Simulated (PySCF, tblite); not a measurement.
# C3HF3NO2S−: a rotation path, then NMR shifts on frames

How do NMR shifts of C3HF3NO2S− (`N#C[C@@H]([S@@](=O)[O-])C(F)(F)F`) change as the atoms move?

The runs use tblite 0.8.0 and PySCF 2.14.0, with density-fitted response routines of our own; the level of theory stands in each step. All values are computed, except where a source is named. Atoms count from 0, in the outputs and in this text.

**1. The starting structure**

11 atoms, charge -1, multiplicity 1; geometry from: GFN2-xTB.

Bonds of the start (Å): N0–C1 1.15, C1–C2 1.40, C2–S3 2.16, S3–O4 1.46, S3–O5 1.46, C2–C6 1.48, C6–F7 1.35, C6–F8 1.38, C6–F9 1.34, C2–H10 1.09.

**2. The rotation path with GFN2-xTB**

Job settings and geometry (Å):

```
{"job": {"kind": "neb", "xc": "GFN2-xTB", "basis": "xTB", "atoms": [6, 2, 3, 5], "turn": 120}, "charge": -1, "multiplicity": 1}
N      0.473189     2.031883    -1.867917
C      0.183707     1.348664    -0.986678
C     -0.172741     0.468560     0.043192
S     -1.089359    -1.261779    -0.875740
O     -1.380482    -2.044485     0.327716
O     -2.279359    -0.635549    -1.454657
C      0.980686    -0.052428     0.813441
F      1.771083    -0.887337     0.103790
F      1.854029     0.919854     1.257396
F      0.641076    -0.706981     1.931542
H     -0.976404     0.822267     0.681952
```

Method: GFN2-xTB climbing-image nudged elastic band, gas phase.

Launch:

```console
> OMP_NUM_THREADS=1 python probes_run.py task.json out
```

This one command runs all jobs of the session in turn.

The log of the run:

```text
image   E - E0 / eV
  0       0.0000
  1       0.0045
  2       0.0137
  3       0.0253
  4       0.0356
  5       0.0427
  6       0.0465
  7       0.0492
  8       0.0270
```

The final band, with the dihedral C6–C2–S3–O5:

```
image  dihedral (°)  energy (eV)  energy (kcal/mol)
    0           174        0.000                0.0
    1           184        0.004                0.1
    2           197        0.014                0.3
    3           210        0.025                0.6
    4           223        0.036                0.8
    5           236        0.043                1.0
    6           249        0.046                1.1
    7           263        0.049                1.1
    8           274        0.027                0.6
```

**3. NMR shieldings: image 0, PBE0/pcSseg-1**

Job settings and geometry (Å):

```
{"job": {"kind": "nmr", "xc": "PBE0", "basis": "pcSseg-1", "pop": false}, "charge": -1, "multiplicity": 1}
N      0.473200     2.031900    -1.867900
C      0.183700     1.348700    -0.986700
C     -0.172700     0.468600     0.043200
S     -1.089400    -1.261800    -0.875700
O     -1.380500    -2.044500     0.327700
O     -2.279400    -0.635500    -1.454700
C      0.980700    -0.052400     0.813400
F      1.771100    -0.887300     0.103800
F      1.854000     0.919900     1.257400
F      0.641100    -0.707000     1.931500
H     -0.976400     0.822300     0.682000
```

Method: GIAO PBE0/pcSseg-1 NMR shielding, non-relativistic, gas phase.

The log of the run:

```text
coarse grid: 12000 points
cycle   1  E = -1016.5211074156  dE =  2.018e+00  |g| = 1.473e+00  |ddm| = 3.565e+00
cycle   2  E = -1015.2240807310  dE =  1.297e+00  |g| = 2.976e+00  |ddm| = 3.827e+00
cycle   3  E = -1016.8924138428  dE = -1.668e+00  |g| = 3.467e-01  |ddm| = 3.035e+00
cycle   4  E = -1016.9105329853  dE = -1.812e-02  |g| = 2.063e-01  |ddm| = 4.471e-01
cycle   5  E = -1016.9180088238  dE = -7.476e-03  |g| = 8.092e-02  |ddm| = 1.799e-01
cycle   6  E = -1016.9193306086  dE = -1.322e-03  |g| = 1.641e-02  |ddm| = 7.079e-02
cycle   7  E = -1016.9193802878  dE = -4.968e-05  |g| = 4.333e-03  |ddm| = 1.678e-02
cycle   8  E = -1016.9193831658  dE = -2.878e-06  |g| = 1.849e-03  |ddm| = 4.452e-03
final grid: 118968 points
cycle   9  E = -1017.0195071851  dE = -2.771e-05  |g| = 1.243e-02  |ddm| = 2.822e-02
cycle  10  E = -1017.0194337683  dE =  7.342e-05  |g| = 2.284e-02  |ddm| = 3.299e-02
cycle  11  E = -1017.0195371970  dE = -1.034e-04  |g| = 2.489e-03  |ddm| = 2.182e-02
cycle  12  E = -1017.0195383340  dE = -1.137e-06  |g| = 7.230e-04  |ddm| = 2.598e-03
cycle  13  E = -1017.0195384167  dE = -8.266e-08  |g| = 3.462e-04  |ddm| = 7.240e-04
cycle  14  E = -1017.0195384400  dE = -2.325e-08  |g| = 7.321e-05  |ddm| = 2.874e-04
cycle  15  E = -1017.0195384408  dE = -8.702e-10  |g| = 2.587e-05  |ddm| = 6.568e-05
converged SCF energy = -1017.0195384408

GIAO shielding tensors (ppm)
atom      isotropic    diamagn.    paramagn.     s11        s22        s33       span
  0 N      -29.376     342.619    -371.995   -205.944   -133.742    251.557    457.502
  1 C       60.510     258.755    -198.246    -51.741    -47.013    280.284    332.025
  2 C      127.707     256.337    -128.630    104.731    121.617    156.774     52.042
  3 S     -139.939    1048.748   -1188.687   -437.687    -29.888     47.757    485.444
  4 O      -42.647     402.121    -444.768   -217.878    -49.045    138.982    356.860
  5 O      -33.296     400.448    -433.744   -204.016    -32.202    136.330    340.346
  6 C       48.062     238.180    -190.118     36.866     50.254     57.067     20.201
  7 F      251.366     474.343    -222.977    166.739    249.029    338.330    171.591
  8 F      218.821     474.220    -255.399    125.677    182.683    348.103    222.427
  9 F      249.184     473.593    -224.409    170.459    244.599    332.494    162.035
 10 H       30.182      32.006      -1.823     26.943     30.819     32.785      5.842
```

Run time: 25 s. Hardware: 1 thread of Intel Xeon Platinum 8375C at 2.90GHz, shared host; peak memory 0.81 GiB.

Shifts follow as δ = σ(reference) − σ, with reference shieldings (ppm) from runs at the same level and on the same kind of geometry: 1H TMS 31.72, 13C TMS 186.9, 19F CFCl3 170.9, 15N NH3 267.7, 17O H2O 336.1, 33S CS2 504. The references are single molecules in the gas phase, so shifts against H2O, NH3, PH3, H3PO4 or CFCl3 are not on the usual liquid scales and can be off by tens of ppm. Each atom is listed at this fixed geometry, with no averaging over motion; a spectrum would average atoms that exchange fast.

```
atoms                                        environment  σ (ppm)  δ (ppm)
   C6                                         CF3 carbon     48.1    138.9
   C1                                     nitrile carbon     60.5    126.4
   C2                 sp3 CH bonded to S, α to a nitrile    127.7     59.2
  H10  hydrogen on an sp3 CH bonded to S, α to a nitrile    30.18     1.53
   N0                                   nitrile nitrogen    -29.4    297.1
   S3                            sulfur bonded to C, 2 O     -140      644
   O4                     oxygen of an anionic S–O group    -42.6    378.7
   O5                     oxygen of an anionic S–O group    -33.3    369.4
   F8                            fluorine of a CF3 group    218.8    -47.9
   F9                            fluorine of a CF3 group    249.2    -78.2
   F7                            fluorine of a CF3 group    251.4    -80.4
```

**4. NMR shieldings: image 3, PBE0/pcSseg-1**

Job settings and geometry (Å):

```
{"job": {"kind": "nmr", "xc": "PBE0", "basis": "pcSseg-1", "pop": false}, "charge": -1, "multiplicity": 1}
N      0.233200     2.052500    -1.797900
C      0.056900     1.333200    -0.916500
C     -0.167000     0.422200     0.125000
S     -1.093600    -1.356200    -0.710400
O     -1.991000    -1.683600     0.402500
O     -1.793800    -0.806400    -1.869400
C      1.069900    -0.048100     0.787600
F      1.845900    -0.832200     0.005900
F      1.924900     0.949500     1.198700
F      0.842600    -0.758900     1.907100
H     -0.922700     0.730700     0.841400
```

With the program's defaults for keys left out, this is: GIAO PBE0/pcSseg-1 NMR shielding, non-relativistic, gas phase.

The log of the run:

```text
coarse grid: 12000 points
cycle   1  E = -1016.5183262516  dE =  2.012e+00  |g| = 1.476e+00  |ddm| = 3.565e+00
cycle   2  E = -1015.2333380206  dE =  1.285e+00  |g| = 2.969e+00  |ddm| = 3.901e+00
cycle   3  E = -1016.8918704419  dE = -1.659e+00  |g| = 3.454e-01  |ddm| = 3.075e+00
cycle   4  E = -1016.9094427749  dE = -1.757e-02  |g| = 2.085e-01  |ddm| = 4.387e-01
cycle   5  E = -1016.9171618474  dE = -7.719e-03  |g| = 8.018e-02  |ddm| = 1.821e-01
cycle   6  E = -1016.9184453538  dE = -1.284e-03  |g| = 1.638e-02  |ddm| = 7.059e-02
cycle   7  E = -1016.9184931668  dE = -4.781e-05  |g| = 4.984e-03  |ddm| = 1.710e-02
cycle   8  E = -1016.9184965762  dE = -3.409e-06  |g| = 2.606e-03  |ddm| = 5.219e-03
final grid: 118968 points
cycle   9  E = -1017.0183688701  dE = -2.381e-05  |g| = 1.348e-02  |ddm| = 2.924e-02
cycle  10  E = -1017.0182759370  dE =  9.293e-05  |g| = 2.557e-02  |ddm| = 3.633e-02
cycle  11  E = -1017.0184036054  dE = -1.277e-04  |g| = 2.711e-03  |ddm| = 2.435e-02
cycle  12  E = -1017.0184049706  dE = -1.365e-06  |g| = 7.866e-04  |ddm| = 2.891e-03
cycle  13  E = -1017.0184050743  dE = -1.036e-07  |g| = 3.229e-04  |ddm| = 8.112e-04
cycle  14  E = -1017.0184050939  dE = -1.962e-08  |g| = 7.466e-05  |ddm| = 2.821e-04
cycle  15  E = -1017.0184050947  dE = -8.470e-10  |g| = 3.193e-05  |ddm| = 7.378e-05
cycle  16  E = -1017.0184050949  dE = -1.892e-10  |g| = 1.319e-05  |ddm| = 3.399e-05
converged SCF energy = -1017.0184050949

GIAO shielding tensors (ppm)
atom      isotropic    diamagn.    paramagn.     s11        s22        s33       span
  0 N      -32.320     342.816    -375.136   -207.517   -139.389    249.946    457.463
  1 C       61.593     259.021    -197.428    -51.253    -44.859    280.892    332.145
  2 C      124.905     255.959    -131.054    103.479    114.104    157.131     53.651
  3 S     -134.390    1048.455   -1182.845   -422.869    -24.238     43.938    466.807
  4 O      -43.987     401.311    -445.298   -225.240    -38.248    131.525    356.765
  5 O      -33.030     399.906    -432.936   -196.759    -43.786    141.455    338.214
  6 C       47.115     238.205    -191.090     35.671     48.933     56.740     21.070
  7 F      247.617     474.096    -226.478    162.671    242.610    337.572    174.901
  8 F      220.864     474.015    -253.152    126.982    189.628    345.980    218.999
  9 F      248.645     473.490    -224.845    167.560    240.878    337.497    169.937
 10 H       29.948      32.107      -2.159     26.993     30.833     32.019      5.026
```

Run time: 26 s. Hardware: 1 thread of Intel Xeon Platinum 8375C at 2.90GHz, shared host; peak memory 0.83 GiB.

Key values: δ C6 139.8, C1 125.3, C2 62.0, N0 300.0, H10 1.77 ppm.

**5. Nuclear shieldings: image 7, PBE0/pcSseg-1**

Job settings and geometry (Å):

```
{"job": {"kind": "nmr", "xc": "PBE0", "basis": "pcSseg-1", "pop": false}, "charge": -1, "multiplicity": 1}
N     -0.136400     2.083900    -1.660900
C     -0.141700     1.339300    -0.783400
C     -0.178700     0.402500     0.257900
S     -1.211700    -1.374500    -0.446000
O     -2.577300    -1.017100    -0.047300
O     -0.991400    -1.338800    -1.888100
C      1.145600    -0.067500     0.719000
F      1.818500    -0.824400    -0.165000
F      2.036900     0.925700     1.052900
F      1.060200    -0.814000     1.846100
H     -0.818400     0.687500     1.088900
```

With the program's defaults for keys left out, this is: GIAO PBE0/pcSseg-1 NMR shielding, non-relativistic, gas phase.

The log of the run:

```text
coarse grid: 12000 points
cycle   1  E = -1016.5162514762  dE =  2.016e+00  |g| = 1.476e+00  |ddm| = 3.577e+00
cycle   2  E = -1015.2304539832  dE =  1.286e+00  |g| = 2.971e+00  |ddm| = 3.994e+00
cycle   3  E = -1016.8902852872  dE = -1.660e+00  |g| = 3.496e-01  |ddm| = 3.137e+00
cycle   4  E = -1016.9078671948  dE = -1.758e-02  |g| = 2.144e-01  |ddm| = 4.385e-01
cycle   5  E = -1016.9162404487  dE = -8.373e-03  |g| = 7.817e-02  |ddm| = 1.882e-01
cycle   6  E = -1016.9174477400  dE = -1.207e-03  |g| = 1.536e-02  |ddm| = 6.938e-02
cycle   7  E = -1016.9174888637  dE = -4.112e-05  |g| = 4.995e-03  |ddm| = 1.568e-02
cycle   8  E = -1016.9174924041  dE = -3.540e-06  |g| = 2.476e-03  |ddm| = 5.301e-03
final grid: 118968 points
cycle   9  E = -1017.0180315459  dE = -2.552e-05  |g| = 1.327e-02  |ddm| = 2.971e-02
cycle  10  E = -1017.0179429025  dE =  8.864e-05  |g| = 2.503e-02  |ddm| = 3.649e-02
cycle  11  E = -1017.0180651670  dE = -1.223e-04  |g| = 2.781e-03  |ddm| = 2.421e-02
cycle  12  E = -1017.0180666228  dE = -1.456e-06  |g| = 8.020e-04  |ddm| = 2.919e-03
cycle  13  E = -1017.0180667321  dE = -1.093e-07  |g| = 3.125e-04  |ddm| = 8.378e-04
cycle  14  E = -1017.0180667507  dE = -1.864e-08  |g| = 7.931e-05  |ddm| = 2.901e-04
cycle  15  E = -1017.0180667517  dE = -1.005e-09  |g| = 3.287e-05  |ddm| = 7.764e-05
cycle  16  E = -1017.0180667519  dE = -1.919e-10  |g| = 1.377e-05  |ddm| = 3.711e-05
converged SCF energy = -1017.0180667519

GIAO shielding tensors (ppm)
atom      isotropic    diamagn.    paramagn.     s11        s22        s33       span
  0 N      -35.508     342.826    -378.334   -209.652   -151.849    254.978    464.630
  1 C       63.195     258.432    -195.237    -46.751    -44.156    280.492    327.243
  2 C      128.625     256.660    -128.034    107.760    121.293    156.822     49.062
  3 S     -116.011    1048.551   -1164.562   -376.559    -20.301     48.827    425.386
  4 O      -35.362     400.852    -436.214   -151.528    -81.468    126.910    278.437
  5 O      -27.926     400.307    -428.233   -170.331    -55.725    142.277    312.608
  6 C       47.401     238.210    -190.808     35.842     48.936     57.426     21.584
  7 F      251.979     474.210    -222.231    172.484    250.001    333.452    160.968
  8 F      223.878     473.876    -249.997    128.160    196.298    347.177    219.016
  9 F      246.418     473.495    -227.077    162.864    231.759    344.631    181.768
 10 H       29.389      32.244      -2.855     26.655     30.191     31.319      4.664
```

Run time: 25 s. Hardware: 1 thread of Intel Xeon Platinum 8375C at 2.90GHz, shared host; peak memory 0.84 GiB.

This run: δ C6 139.5, C1 123.7, C2 58.3, N0 303.2, H10 2.33 ppm.

**6. Nuclear shieldings: image 8, PBE0/pcSseg-1**

Job settings and geometry (Å):

```
{"job": {"kind": "nmr", "xc": "PBE0", "basis": "pcSseg-1", "pop": false}, "charge": -1, "multiplicity": 1}
N     -0.132600     2.089500    -1.715900
C     -0.132700     1.354800    -0.829300
C     -0.171100     0.437900     0.229000
S     -1.279000    -1.360000    -0.274100
O     -2.644500    -0.854000    -0.107700
O     -0.908600    -1.622500    -1.661500
C      1.146000    -0.068000     0.669000
F      1.946000    -0.507800    -0.310000
F      1.914600     0.854500     1.349600
F      1.039600    -1.091400     1.552600
H     -0.772500     0.769700     1.072200
```

With the program's defaults for keys left out, this is: GIAO PBE0/pcSseg-1 NMR shielding, non-relativistic, gas phase.

The log of the run:

```text
coarse grid: 12000 points
cycle   1  E = -1016.5172218342  dE =  2.017e+00  |g| = 1.474e+00  |ddm| = 3.586e+00
cycle   2  E = -1015.2359736383  dE =  1.281e+00  |g| = 2.966e+00  |ddm| = 3.891e+00
cycle   3  E = -1016.8902991377  dE = -1.654e+00  |g| = 3.450e-01  |ddm| = 3.061e+00
cycle   4  E = -1016.9074478899  dE = -1.715e-02  |g| = 2.120e-01  |ddm| = 4.355e-01
cycle   5  E = -1016.9156274730  dE = -8.180e-03  |g| = 7.810e-02  |ddm| = 1.859e-01
cycle   6  E = -1016.9168339415  dE = -1.206e-03  |g| = 1.520e-02  |ddm| = 6.711e-02
cycle   7  E = -1016.9168756618  dE = -4.172e-05  |g| = 4.313e-03  |ddm| = 1.537e-02
cycle   8  E = -1016.9168783952  dE = -2.733e-06  |g| = 2.030e-03  |ddm| = 4.632e-03
final grid: 118968 points
cycle   9  E = -1017.0174194277  dE = -2.755e-05  |g| = 1.258e-02  |ddm| = 2.901e-02
cycle  10  E = -1017.0173427470  dE =  7.668e-05  |g| = 2.334e-02  |ddm| = 3.432e-02
cycle  11  E = -1017.0174498001  dE = -1.071e-04  |g| = 2.680e-03  |ddm| = 2.277e-02
cycle  12  E = -1017.0174511434  dE = -1.343e-06  |g| = 7.498e-04  |ddm| = 2.737e-03
cycle  13  E = -1017.0174512358  dE = -9.237e-08  |g| = 3.239e-04  |ddm| = 7.865e-04
cycle  14  E = -1017.0174512557  dE = -1.992e-08  |g| = 7.462e-05  |ddm| = 2.795e-04
cycle  15  E = -1017.0174512566  dE = -8.963e-10  |g| = 2.752e-05  |ddm| = 6.977e-05
converged SCF energy = -1017.0174512566

GIAO shielding tensors (ppm)
atom      isotropic    diamagn.    paramagn.     s11        s22        s33       span
  0 N      -33.766     342.802    -376.568   -208.629   -148.474    255.804    464.433
  1 C       62.597     257.917    -195.320    -46.963    -45.298    280.052    327.014
  2 C      131.058     257.034    -125.975    108.818    127.044    157.313     48.495
  3 S     -133.283    1048.545   -1181.828   -420.522    -21.971     42.642    463.164
  4 O      -42.209     400.991    -443.200   -164.325    -89.885    127.582    291.907
  5 O      -39.555     400.879    -440.434   -198.359    -58.790    138.484    336.843
  6 C       47.443     238.317    -190.874     34.905     48.983     58.442     23.537
  7 F      256.518     473.848    -217.330    174.297    259.615    335.643    161.347
  8 F      217.290     474.254    -256.964    120.950    183.373    347.548    226.597
  9 F      246.796     473.553    -226.756    159.974    244.501    335.914    175.940
 10 H       29.454      32.033      -2.580     26.867     29.776     31.717      4.850
```

Wall time 24 s (1 thread of Intel Xeon Platinum 8375C at 2.90GHz, shared host); peak memory 0.84 GiB.

Key values: δ C6 139.5, C1 124.3, C2 55.9, N0 301.5, H10 2.26 ppm.

**7. Run by run: NMR shifts**

Shifts (ppm) of some atoms, chosen among heavy atoms and hydrogens apart, with basis size and wall time:

```
  frame   H10   S3     O4     O5     F8     F7  functions  time
image 0  1.53  644  378.7  369.4  -47.9  -80.4        182  25 s
image 3  1.77  638  380.1  369.1  -49.9  -76.7        182  26 s
image 7  2.33  620  371.4  364.0  -52.9  -81.0        182  25 s
image 8  2.26  637  378.3  375.6  -46.3  -85.6        182  24 s
```

**8. Results**

| quantity | value |
| --- | --- |
| barrier | 0.049 eV (1.1 kcal/mol) at image 7 |
| end to end (GFN2-xTB) | 0.027 eV |
| 13C shifts against TMS (PBE0/pcSseg-1, image 0) | 138.9, 126.4, 59.2 ppm |
| 1H shifts against TMS (PBE0/pcSseg-1, image 0) | 1.53 ppm |
| 15N shifts against NH3 (PBE0/pcSseg-1, image 0) | 297.1 ppm |
| 33S shifts against CS2 (PBE0/pcSseg-1, image 0) | 644 ppm |
| 17O shifts against H2O (PBE0/pcSseg-1, image 0) | 378.7, 369.4 ppm |
| 19F shifts against CFCl3 (PBE0/pcSseg-1, image 0) | -47.9, -78.2, -80.4 ppm |
| range of the shift of S3 | 620 to 644 ppm |

In words: Along the band the dihedral turns by 100°, and the top (dihedral 263°) lies 1.1 kcal/mol above the start (GFN2-xTB, rough), so at room temperature this motion is fast. Ends this close can change order at a higher level. The top was not checked by a frequency run. Shifts at one fixed geometry are not the observed spectrum, which averages over the motion. In the first frame run (image 0): Shielding is most anisotropic at S3 (span 485 ppm, paramagnetic term -1189 ppm). Across the 4 runs the shift of S3 moves most, between 620 (image 7) and 644 ppm (image 0). At PBE0/pcSseg-1 the highest of the frames run is image 8, not the band's top, so the GFN2-xTB barrier is not borne out there and is unsure.
